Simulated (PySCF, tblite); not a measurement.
# C₅H₁₀N₂: deprotonation, part 2 of 4

tblite 0.8.0 and PySCF 2.14.0. Atoms count from 0.

## Step 11: Single point (C₅H₉N₂−, C=C/C(C)=N\[N-]C): B3LYP-D3(BJ)/ma-def2-SVP in tetrahydrofuran

Geometry: GFN2-xTB.

Job settings and geometry (Å):

```
{"job": {"kind": "sp", "xc": "B3LYP", "basis": "ma-def2-SVP", "d3": "d3bj", "grid": 2, "solvent": "tetrahydrofuran"}, "charge": -1, "multiplicity": 1}
C     -2.131150     1.782200    -0.048722
C     -0.907997     1.214274    -0.034178
C     -0.591925    -0.169672    -0.016680
C     -1.704105    -1.193220    -0.018110
N      0.622347    -0.684095     0.000512
N      1.691418     0.083329     0.006744
C      2.885404    -0.724733     0.029099
H     -2.260054     2.856208    -0.061067
H     -3.041421     1.202379    -0.045447
H     -0.034069     1.858061    -0.034887
H     -1.272351    -2.192765    -0.032305
H     -2.349543    -1.077571    -0.894353
H     -2.334804    -1.097753     0.871632
H      3.491400    -0.479398     0.915693
H      3.507876    -0.509594    -0.854205
H      2.670362    -1.806529     0.044867
```

Log:

```text
final grid: 126376 points
cycle   1  E = -305.2903061542  dE = -1.234e-03  |g| = 7.801e-02  |ddm| = 4.606e+00
cycle   2  E = -305.2840551454  dE =  6.251e-03  |g| = 1.712e-01  |ddm| = 9.358e-01
cycle   3  E = -305.2919590104  dE = -7.904e-03  |g| = 2.249e-02  |ddm| = 8.120e-01
cycle   4  E = -305.2920918674  dE = -1.329e-04  |g| = 4.616e-03  |ddm| = 4.284e-02
cycle   5  E = -305.2920962448  dE = -4.377e-06  |g| = 2.060e-03  |ddm| = 1.360e-02
cycle   6  E = -305.2920972949  dE = -1.050e-06  |g| = 5.302e-04  |ddm| = 6.762e-03
cycle   7  E = -305.2920973559  dE = -6.096e-08  |g| = 2.873e-04  |ddm| = 1.800e-03
cycle   8  E = -305.2920973758  dE = -1.996e-08  |g| = 5.878e-05  |ddm| = 9.792e-04
cycle   9  E = -305.2920973766  dE = -7.992e-10  |g| = 2.454e-05  |ddm| = 3.738e-04
converged SCF energy = -305.2920973766
```

It took 23 s on 1 thread of AMD EPYC, shared host; peak memory 0.76 GiB.

## Step 12: Optimising the geometry with GFN2-xTB

This step treats C5H9N2−, `C=CC(=C)[N-]NC`.

Job settings and geometry (Å):

```
{"job": {"kind": "relax", "xc": "GFN2-xTB", "basis": "xTB"}, "charge": -1, "multiplicity": 1}
C     -2.109700     1.745800    -0.063100
C     -0.913000     1.242300    -0.004800
C     -0.572900    -0.193200     0.035900
C     -1.721000    -1.157500    -0.091600
N      0.576400    -0.708900     0.134800
N      1.695100    -0.023300     0.296300
C      2.929200    -0.721000     0.009000
H     -2.273200     2.826400    -0.064100
H     -3.000500     1.133500    -0.108400
H     -0.070900     1.913600     0.078600
H     -2.273400    -1.033500    -1.007900
H     -2.420000    -1.052800     0.759400
H      1.718200     0.983200     0.145400
H      3.734700    -0.330700     0.637600
H      3.221900    -0.628100    -1.031200
H      2.764000    -1.774500     0.278100
```

Log:

```text
step      E/eV     max force
  0    -575.24596    3.419
  1    -575.41152    2.231
  2    -575.48114    0.767
  3    -575.49993    0.552
  4    -575.52185    0.521
  5    -575.53483    0.393
  6    -575.55040    0.423
  7    -575.57520    0.587
  8    -575.60887    0.765
  9    -575.69406    0.931
 10    -575.77623    0.947
 11    -575.88414    1.081
 12    -575.99232    1.051
 13    -576.10114    0.835
 14    -576.14132    1.380
 15    -576.17837    1.660
 16    -576.27881    0.887
 17    -576.34519    0.627
 18    -576.46221    0.822
 19    -576.52595    0.913
 20    -576.62057    0.639
 21    -576.67816    0.637
 22    -576.71348    0.493
 23    -576.72876    0.855
 24    -576.75836    0.359
 25    -576.78707    0.262
 26    -576.81080    0.302
 27    -576.82808    0.349
 28    -576.84005    0.320
 29    -576.85200    0.225
 30    -576.85704    0.159
 31    -576.86051    0.121
 32    -576.86230    0.091
 33    -576.86349    0.081
 34    -576.86456    0.076
 35    -576.86566    0.068
 36    -576.86650    0.071
 37    -576.86712    0.074
 38    -576.86773    0.070
 39    -576.86846    0.066
 40    -576.86920    0.074
 41    -576.86984    0.066
 42    -576.87048    0.077
 43    -576.87133    0.085
 44    -576.87244    0.093
 45    -576.87358    0.091
 46    -576.87456    0.075
 47    -576.87546    0.077
 48    -576.87646    0.086
 49    -576.87758    0.089
 50    -576.87855    0.064
 51    -576.87925    0.077
 52    -576.87986    0.079
 53    -576.88051    0.072
 54    -576.88114    0.069
 55    -576.88171    0.071
 56    -576.88232    0.077
 57    -576.88316    0.074
 58    -576.88437    0.114
 59    -576.88582    0.100
 60    -576.88708    0.125
 61    -576.88842    0.110
 62    -576.88987    0.100
 63    -576.89241    0.103
 64    -576.89370    0.102
 65    -576.89524    0.108
 66    -576.89642    0.099
 67    -576.89812    0.103
 68    -576.89974    0.132
 69    -576.90119    0.123
 70    -576.90306    0.111
 71    -576.90551    0.110
 72    -576.90841    0.138
 73    -576.91280    0.162
 74    -576.91591    0.216
 75    -576.91882    0.165
 76    -576.92162    0.154
 77    -576.92381    0.093
 78    -576.92579    0.144
 79    -576.92760    0.126
 80    -576.92959    0.126
 81    -576.93183    0.113
 82    -576.93352    0.199
 83    -576.93481    0.119
 84    -576.93637    0.089
 85    -576.93804    0.084
 86    -576.93925    0.081
 87    -576.94013    0.079
 88    -576.94110    0.095
 89    -576.94186    0.088
 90    -576.94243    0.069
 91    -576.94288    0.074
 92    -576.94344    0.079
 93    -576.94414    0.084
 94    -576.94505    0.097
 95    -576.94614    0.103
 96    -576.94740    0.084
 97    -576.94875    0.090
 98    -576.95008    0.127
 99    -576.95113    0.079
100    -576.95198    0.081
101    -576.95270    0.066
102    -576.95344    0.082
103    -576.95442    0.076
104    -576.95539    0.082
105    -576.95616    0.080
106    -576.95684    0.113
107    -576.95760    0.095
108    -576.95855    0.073
109    -576.95917    0.053
110    -576.95948    0.052
111    -576.95969    0.040
112    -576.95999    0.037
113    -576.96037    0.051
114    -576.96068    0.043
115    -576.96101    0.038
116    -576.96126    0.039
117    -576.96148    0.039
118    -576.96172    0.042
119    -576.96204    0.045
120    -576.96248    0.060
121    -576.96300    0.068
122    -576.96348    0.055
123    -576.96389    0.053
124    -576.96442    0.057
125    -576.96515    0.067
126    -576.96596    0.062
127    -576.96653    0.040
128    -576.96679    0.033
129    -576.96697    0.029
130    -576.96714    0.078
131    -576.96743    0.036
132    -576.96779    0.046
133    -576.96829    0.037
134    -576.96861    0.056
135    -576.96955    0.082
136    -576.97111    0.100
137    -576.97389    0.164
138    -576.97738    0.198
139    -576.98286    0.197
140    -576.98704    0.185
141    -576.96949    0.625
142    -576.98694    0.232
143    -576.98266    0.263
144    -576.99347    0.124
145    -576.99516    0.165
146    -576.99850    0.136
147    -577.00274    0.217
148    -577.00512    0.299
149    -577.01093    0.197
150    -577.01295    0.127
151    -577.01446    0.078
152    -577.01509    0.067
153    -577.01543    0.061
154    -577.01566    0.043
155    -577.01588    0.038
156    -577.01614    0.031
157    -577.01630    0.032
158    -577.01641    0.021
159    -577.01648    0.017
160    -577.01655    0.017
161    -577.01663    0.018
162    -577.01669    0.016
163    -577.01675    0.017
164    -577.01681    0.017
165    -577.01686    0.014
166    -577.01689    0.011
167    -577.01692    0.010
168    -577.01693    0.010
```

Along the way: (not every step is listed)

```tsv
step	energy from step 0 (eV)	largest force (eV/Å)
0	0.0000	3.4186
1	-0.1656	2.2306
2	-0.2352	0.7670
3	-0.2540	0.5523
4	-0.2759	0.5209
5	-0.2889	0.3931
6	-0.3044	0.4226
7	-0.3292	0.5868
8	-0.3629	0.7650
23	-1.4828	0.8548
38	-1.6218	0.0701
53	-1.6345	0.0722
68	-1.6538	0.1316
83	-1.6889	0.1188
98	-1.7041	0.1266
113	-1.7144	0.0509
128	-1.7208	0.0333
143	-1.7367	0.2631
158	-1.7704	0.0206
163	-1.7708	0.0175
164	-1.7708	0.0170
165	-1.7709	0.0145
166	-1.7709	0.0114
167	-1.7710	0.0101
168	-1.7710	0.0099
```

Distances of close pairs at the start and the end, largest changes first:

```tsv
bond	before (Å)	after (Å)	change (Å)
C2–C3	1.505	1.374	-0.131
N4–N5	1.322	1.433	+0.111
C2–N4	1.264	1.329	+0.065
C3–H11	1.106	1.078	-0.028
C0–C1	1.300	1.327	+0.027
C6–H14	1.085	1.106	+0.022
C1–C2	1.476	1.488	+0.012
N5–H12	1.018	1.030	+0.012
```

The next job starts from the end point, and lists it.

## Step 13: Harmonic vibrations with GFN2-xTB

Job settings and geometry (Å):

```
{"job": {"kind": "ir", "xc": "GFN2-xTB", "basis": "xTB"}, "charge": -1, "multiplicity": 1}
C     -1.536099     1.873489    -0.112874
C     -0.619231     0.950421    -0.373040
C     -0.662288    -0.460888     0.097185
C     -1.846377    -1.115032    -0.142944
N      0.372971    -1.043556     0.692927
N      1.488689    -0.202541     1.009720
C      2.562529    -0.341135     0.039709
H     -1.489569     2.878133    -0.520720
H     -2.390566     1.653694     0.507382
H      0.232413     1.229267    -0.995815
H     -2.644671    -0.639111    -0.692248
H     -1.951956    -2.166454     0.070081
H      1.196321     0.784635     1.040214
H      3.425544     0.251506     0.366075
H      2.302366    -0.036738    -0.991619
H      2.844878    -1.394470     0.010041
```

Log:

```text
mode    cm-1     km/mol
  1      83.7      2.15
  2     104.0      2.10
  3     106.3      2.21
  4     179.2      0.88
  5     257.2      2.36
  6     307.3      0.86
  7     328.1      1.79
  8     386.8      1.37
  9     466.3     40.23
 10     497.3      4.25
 11     588.4     13.84
 12     600.4     11.09
 13     699.7      3.17
 14     799.6     21.92
 15     836.0     12.96
 16     868.4     65.14
 17     923.6     20.29
 18    1004.6      1.50
 19    1020.6      2.60
 20    1040.8      3.54
 21    1063.0      6.87
 22    1123.4     16.33
 23    1174.5      4.15
 24    1286.1      8.88
 25    1319.7     12.64
 26    1374.5     12.31
 27    1391.1     22.02
 28    1421.7     33.16
 29    1437.4     84.78
 30    1484.4      5.96
 31    1510.2      0.70
 32    1579.6    250.93
 33    1670.3     67.06
 34    2757.9    153.37
 35    2901.5    177.13
 36    2938.1    115.14
 37    2988.3    230.60
 38    2989.2     28.05
 39    3041.0    138.60
 40    3073.8    167.76
 41    3089.3     74.33
 42    3092.2    117.60
ZPE 333.792  H(298)-E 358.982  G(298)-E 248.629 kJ/mol  S 370.13 J/(mol K)
```

The strongest bands and the atoms that carry them (share of the mass-weighted mode):

```tsv
cm⁻¹	km/mol	atoms
1580	250.9	C2 48 %, C3 24 %
2758	153.4	H14 92 %
2902	177.1	H13 93 %
2938	115.1	H9 89 %
2988	230.6	H7 81 %
3041	138.6	H10 91 %
3074	167.8	H11 91 %
3092	117.6	H12 93 %
```

## Step 14: Single point (C5H9N2−, C=CC(=C)[N-]NC): B3LYP-D3(BJ)/ma-def2-SVP

Geometry: GFN2-xTB.

Settings changed since step 13:

```diff
@@ -1,2 +1,2 @@
-{"job": {"kind": "ir", "xc": "GFN2-xTB", "basis": "xTB"}, "charge": -1, "multiplicity": 1}
+{"job": {"kind": "sp", "xc": "B3LYP", "basis": "ma-def2-SVP", "d3": "d3bj", "grid": 2}, "charge": -1, "multiplicity": 1}
 C     -1.536099     1.873489    -0.112874
```

Log:

```text
coarse grid: 13136 points
cycle   1  E = -304.9910734863  dE =  7.197e-01  |g| = 6.330e-01  |ddm| = 5.572e+00
cycle   2  E = -303.9763521262  dE =  1.015e+00  |g| = 1.601e+00  |ddm| = 4.595e+02
cycle   3  E = -305.0756579336  dE = -1.099e+00  |g| = 4.051e-01  |ddm| = 4.593e+02
cycle   4  E = -305.1154393956  dE = -3.978e-02  |g| = 1.341e-01  |ddm| = 9.908e-01
cycle   5  E = -305.1189794647  dE = -3.540e-03  |g| = 1.115e-01  |ddm| = 1.279e+00
cycle   6  E = -305.1221947371  dE = -3.215e-03  |g| = 2.970e-02  |ddm| = 3.962e-01
cycle   7  E = -305.1224119794  dE = -2.172e-04  |g| = 1.294e-02  |ddm| = 2.833e-01
cycle   8  E = -305.1224528257  dE = -4.085e-05  |g| = 2.818e-03  |ddm| = 4.178e-02
cycle   9  E = -305.1224546829  dE = -1.857e-06  |g| = 9.828e-04  |ddm| = 1.334e-02
final grid: 126376 points
cycle  10  E = -305.1750014958  dE = -4.251e-05  |g| = 5.871e-03  |ddm| = 2.314e-01
cycle  11  E = -305.1749930012  dE =  8.495e-06  |g| = 8.235e-03  |ddm| = 6.644e-02
cycle  12  E = -305.1750100893  dE = -1.709e-05  |g| = 2.036e-03  |ddm| = 4.399e-02
cycle  13  E = -305.1750110957  dE = -1.006e-06  |g| = 3.031e-04  |ddm| = 5.603e-03
cycle  14  E = -305.1750111151  dE = -1.943e-08  |g| = 1.409e-04  |ddm| = 2.033e-03
cycle  15  E = -305.1750111206  dE = -5.432e-09  |g| = 3.024e-05  |ddm| = 1.033e-03
converged SCF energy = -305.1750111206
```

It took 22 s on 1 thread of AMD EPYC, shared host; peak memory 0.64 GiB.

## Step 15: Single point (C5H9N2−, C=CC(=C)[N-]NC): B3LYP-D3(BJ)/ma-def2-SVP in toluene

Geometry: GFN2-xTB.

Settings changed since step 14:

```diff
@@ -1,2 +1,2 @@
-{"job": {"kind": "sp", "xc": "B3LYP", "basis": "ma-def2-SVP", "d3": "d3bj", "grid": 2}, "charge": -1, "multiplicity": 1}
+{"job": {"kind": "sp", "xc": "B3LYP", "basis": "ma-def2-SVP", "d3": "d3bj", "grid": 2, "solvent": "toluene"}, "charge": -1, "multiplicity": 1}
 C     -1.536099     1.873489    -0.112874
```

Log:

```text
final grid: 126376 points
cycle   1  E = -305.2267756410  dE = -9.027e-04  |g| = 5.291e-02  |ddm| = 2.005e+00
cycle   2  E = -305.2250834050  dE =  1.692e-03  |g| = 9.755e-02  |ddm| = 4.436e-01
cycle   3  E = -305.2275585022  dE = -2.475e-03  |g| = 1.321e-02  |ddm| = 2.923e-01
cycle   4  E = -305.2276017570  dE = -4.325e-05  |g| = 3.549e-03  |ddm| = 3.654e-02
cycle   5  E = -305.2276048829  dE = -3.126e-06  |g| = 9.606e-04  |ddm| = 9.090e-03
cycle   6  E = -305.2276051189  dE = -2.360e-07  |g| = 3.311e-04  |ddm| = 2.680e-03
cycle   7  E = -305.2276051452  dE = -2.630e-08  |g| = 1.128e-04  |ddm| = 1.312e-03
cycle   8  E = -305.2276051486  dE = -3.415e-09  |g| = 2.547e-05  |ddm| = 4.378e-04
converged SCF energy = -305.2276051486
```

Run time: 22 s. Hardware: 1 thread of AMD EPYC, shared host; peak memory 0.76 GiB.

## Step 16: Single point (C5H9N2−, C=CC(=C)[N-]NC): B3LYP-D3(BJ)/ma-def2-SVP in tetrahydrofuran

Geometry: GFN2-xTB.

Settings changed since step 15:

```diff
@@ -1,2 +1,2 @@
-{"job": {"kind": "sp", "xc": "B3LYP", "basis": "ma-def2-SVP", "d3": "d3bj", "grid": 2, "solvent": "toluene"}, "charge": -1, "multiplicity": 1}
+{"job": {"kind": "sp", "xc": "B3LYP", "basis": "ma-def2-SVP", "d3": "d3bj", "grid": 2, "solvent": "tetrahydrofuran"}, "charge": -1, "multiplicity": 1}
 C     -1.536099     1.873489    -0.112874
```

Log:

```text
final grid: 126376 points
cycle   1  E = -305.2563896955  dE = -3.297e-03  |g| = 7.792e-02  |ddm| = 2.702e+00
cycle   2  E = -305.2531280030  dE =  3.262e-03  |g| = 1.390e-01  |ddm| = 4.355e-01
cycle   3  E = -305.2580604878  dE = -4.932e-03  |g| = 1.850e-02  |ddm| = 2.954e-01
cycle   4  E = -305.2581441667  dE = -8.368e-05  |g| = 4.820e-03  |ddm| = 3.764e-02
cycle   5  E = -305.2581498414  dE = -5.675e-06  |g| = 1.422e-03  |ddm| = 1.125e-02
cycle   6  E = -305.2581503469  dE = -5.056e-07  |g| = 6.140e-04  |ddm| = 3.937e-03
cycle   7  E = -305.2581504389  dE = -9.203e-08  |g| = 1.739e-04  |ddm| = 1.817e-03
cycle   8  E = -305.2581504469  dE = -7.969e-09  |g| = 3.876e-05  |ddm| = 4.105e-04
converged SCF energy = -305.2581504469
```

Run time: 23 s. Hardware: 1 thread of AMD EPYC, shared host; peak memory 0.76 GiB.

## Step 17: Geometry optimisation with GFN2-xTB

This step treats C₅H₉N₂−, `C=C/C(C)=N\N[CH2-]`.

Job settings and geometry (Å):

```
{"job": {"kind": "relax", "xc": "GFN2-xTB", "basis": "xTB"}, "charge": -1, "multiplicity": 1}
C     -2.109700     1.745800    -0.063100
C     -0.913000     1.242300    -0.004800
C     -0.572900    -0.193200     0.035900
C     -1.721000    -1.157500    -0.091600
N      0.576400    -0.708900     0.134800
N      1.695100    -0.023300     0.296300
C      2.929200    -0.721000     0.009000
H     -2.273200     2.826400    -0.064100
H     -3.000500     1.133500    -0.108400
H     -0.070900     1.913600     0.078600
H     -1.321100    -2.183200    -0.053600
H     -2.275000    -1.036300    -1.001100
H     -2.422700    -1.043700     0.776100
H      1.736800     0.978900     0.119900
H      3.221900    -0.628100    -1.031200
H      2.764000    -1.774500     0.278100
```

Log:

```text
step      E/eV     max force
  0    -576.27590    3.910
  1    -576.46028    2.675
  2    -576.57030    0.879
  3    -576.59924    0.704
  4    -576.64148    0.699
  5    -576.67660    0.628
  6    -576.70362    0.720
  7    -576.74149    0.745
  8    -576.78867    0.846
  9    -576.82970    0.715
 10    -576.86243    0.438
 11    -576.87618    0.260
 12    -576.88745    0.307
 13    -576.90185    0.403
 14    -576.91705    0.475
 15    -576.93193    0.373
 16    -576.94490    0.368
 17    -576.95410    0.366
 18    -576.96153    0.208
 19    -576.96801    0.198
 20    -576.97249    0.190
 21    -576.97588    0.146
 22    -576.97814    0.127
 23    -576.98031    0.139
 24    -576.98273    0.136
 25    -576.98488    0.129
 26    -576.98666    0.113
 27    -576.98828    0.129
 28    -576.99007    0.116
 29    -576.99200    0.106
 30    -576.99365    0.087
 31    -576.99468    0.074
 32    -576.99534    0.066
 33    -576.99582    0.052
 34    -576.99623    0.047
 35    -576.99657    0.057
 36    -576.99689    0.062
 37    -576.99719    0.050
 38    -576.99749    0.048
 39    -576.99779    0.042
 40    -576.99809    0.046
 41    -576.99835    0.037
 42    -576.99854    0.034
 43    -576.99867    0.030
 44    -576.99878    0.029
 45    -576.99888    0.026
 46    -576.99897    0.024
 47    -576.99904    0.020
 48    -576.99912    0.025
 49    -576.99920    0.028
 50    -576.99932    0.024
 51    -576.99943    0.026
 52    -576.99951    0.025
 53    -576.99957    0.022
 54    -576.99961    0.017
 55    -576.99964    0.012
 56    -576.99967    0.009
```

Along the way: (not every step is listed)

```tsv
step	energy from step 0 (eV)	largest force (eV/Å)
0	0.0000	3.9099
1	-0.1844	2.6745
2	-0.2944	0.8788
3	-0.3233	0.7042
4	-0.3656	0.6994
5	-0.4007	0.6285
6	-0.4277	0.7203
7	-0.4656	0.7449
8	-0.5128	0.8465
12	-0.6115	0.3065
16	-0.6690	0.3679
20	-0.6966	0.1901
24	-0.7068	0.1357
28	-0.7142	0.1157
32	-0.7194	0.0658
36	-0.7210	0.0618
40	-0.7222	0.0463
44	-0.7229	0.0289
48	-0.7232	0.0246
51	-0.7235	0.0262
52	-0.7236	0.0253
53	-0.7237	0.0220
54	-0.7237	0.0168
55	-0.7237	0.0121
56	-0.7238	0.0094
```

Close pairs (by a distance rule), those that changed most:

```tsv
bond	before (Å)	after (Å)	change (Å)
C2–N4	1.264	1.343	+0.079
C1–C2	1.476	1.405	-0.071
C0–C1	1.300	1.363	+0.063
N5–C6	1.446	1.391	-0.056
C3–H12	1.122	1.094	-0.028
N4–N5	1.322	1.295	-0.027
C3–H11	1.072	1.095	+0.023
C3–H10	1.102	1.088	-0.014
```

The end geometry stands in the next job.

## Step 18: Harmonic vibrations with GFN2-xTB

Job settings and geometry (Å):

```
{"job": {"kind": "ir", "xc": "GFN2-xTB", "basis": "xTB"}, "charge": -1, "multiplicity": 1}
C     -2.113327     1.797627    -0.038370
C     -0.903793     1.170921    -0.006248
C     -0.656137    -0.211854    -0.016641
C     -1.817130    -1.175090    -0.009118
N      0.537102    -0.827360    -0.035238
N      1.654449    -0.176602    -0.102800
C      2.909197    -0.719378     0.153209
H     -2.187731     2.875030     0.002320
H     -3.043392     1.258072    -0.102950
H     -0.034533     1.828515     0.045729
H     -1.434110    -2.192127     0.043296
H     -2.425939    -1.076444    -0.913806
H     -2.471926    -0.997900     0.848952
H      1.641412     0.849757    -0.134759
H      3.677526    -0.231246    -0.456549
H      2.911857    -1.801170     0.033855
```

Log:

```text
mode    cm-1     km/mol
  1     106.2      3.52
  2     136.5      9.22
  3     171.9      0.51
  4     185.6      1.63
  5     240.3      7.92
  6     262.6      1.82
  7     341.0     16.97
  8     361.4      7.38
  9     428.1      1.86
 10     442.3      2.40
 11     562.0     18.52
 12     591.1      3.02
 13     614.7     47.27
 14     705.7    272.32
 15     811.1    811.86
 16     850.7     70.40
 17     920.1      5.78
 18     966.9      4.26
 19    1025.8      2.47
 20    1032.8      2.55
 21    1073.3    100.86
 22    1191.4    184.10
 23    1276.4     53.19
 24    1326.3     20.95
 25    1359.3     35.42
 26    1378.7     11.58
 27    1394.7     50.11
 28    1442.6    113.61
 29    1461.9     74.19
 30    1496.8      0.10
 31    1516.2      7.55
 32    1552.5     66.86
 33    1616.0    312.10
 34    2854.4    572.81
 35    2901.3    114.51
 36    2934.5     40.02
 37    2936.8    161.13
 38    2969.1    228.30
 39    3022.0     59.10
 40    3037.7    184.50
 41    3086.3    121.76
 42    3110.8    116.49
ZPE 333.134  H(298)-E 358.410  G(298)-E 248.262 kJ/mol  S 369.44 J/(mol K)
```

The strongest bands and the atoms that carry them (share of the mass-weighted mode):

```tsv
cm⁻¹	km/mol	atoms
706	272.3	H13 68 %, N5 12 %
811	811.9	H15 31 %, H14 28 %, C6 20 %
1191	184.1	H15 35 %, N5 28 %, C6 17 %
1616	312.1	C1 35 %, C0 16 %, C2 15 %, N5 11 %
2854	572.8	H14 92 %
2937	161.1	H9 74 %, H12 13 %
2969	228.3	H15 92 %
3038	184.5	H7 92 %
```

## Step 19: Single point (C₅H₉N₂−, C=C/C(C)=N\N[CH2-]): B3LYP-D3(BJ)/ma-def2-SVP

Geometry: GFN2-xTB.

Settings changed since step 18:

```diff
@@ -1,2 +1,2 @@
-{"job": {"kind": "ir", "xc": "GFN2-xTB", "basis": "xTB"}, "charge": -1, "multiplicity": 1}
+{"job": {"kind": "sp", "xc": "B3LYP", "basis": "ma-def2-SVP", "d3": "d3bj", "grid": 2}, "charge": -1, "multiplicity": 1}
 C     -2.113327     1.797627    -0.038370
```

Log:

```text
coarse grid: 13136 points
cycle   1  E = -304.9884970709  dE =  8.585e-01  |g| = 6.318e-01  |ddm| = 6.953e+00
cycle   2  E = -304.8032333282  dE =  1.853e-01  |g| = 1.020e+00  |ddm| = 9.327e+00
cycle   3  E = -305.0797015556  dE = -2.765e-01  |g| = 3.231e-01  |ddm| = 6.286e+00
cycle   4  E = -305.1126834738  dE = -3.298e-02  |g| = 1.126e-01  |ddm| = 1.292e+00
cycle   5  E = -305.1158600809  dE = -3.177e-03  |g| = 5.843e-02  |ddm| = 4.975e-01
cycle   6  E = -305.1166365750  dE = -7.765e-04  |g| = 1.552e-02  |ddm| = 2.829e-01
cycle   7  E = -305.1166903535  dE = -5.378e-05  |g| = 5.676e-03  |ddm| = 6.629e-02
cycle   8  E = -305.1166993876  dE = -9.034e-06  |g| = 1.329e-03  |ddm| = 1.633e-02
final grid: 126376 points
cycle   9  E = -305.1687176263  dE = -4.506e-05  |g| = 5.799e-03  |ddm| = 1.606e-01
cycle  10  E = -305.1686952427  dE =  2.238e-05  |g| = 9.996e-03  |ddm| = 4.691e-02
cycle  11  E = -305.1687210794  dE = -2.584e-05  |g| = 4.451e-03  |ddm| = 3.227e-02
cycle  12  E = -305.1687275534  dE = -6.474e-06  |g| = 3.862e-04  |ddm| = 9.641e-03
cycle  13  E = -305.1687275790  dE = -2.562e-08  |g| = 2.206e-04  |ddm| = 1.009e-03
cycle  14  E = -305.1687275918  dE = -1.280e-08  |g| = 3.126e-05  |ddm| = 8.349e-04
cycle  15  E = -305.1687275920  dE = -1.967e-10  |g| = 1.818e-05  |ddm| = 2.819e-04
converged SCF energy = -305.1687275920
```

It took 22 s on 1 thread of AMD EPYC, shared host; peak memory 0.64 GiB.

(Continued in part 3 of 4.)
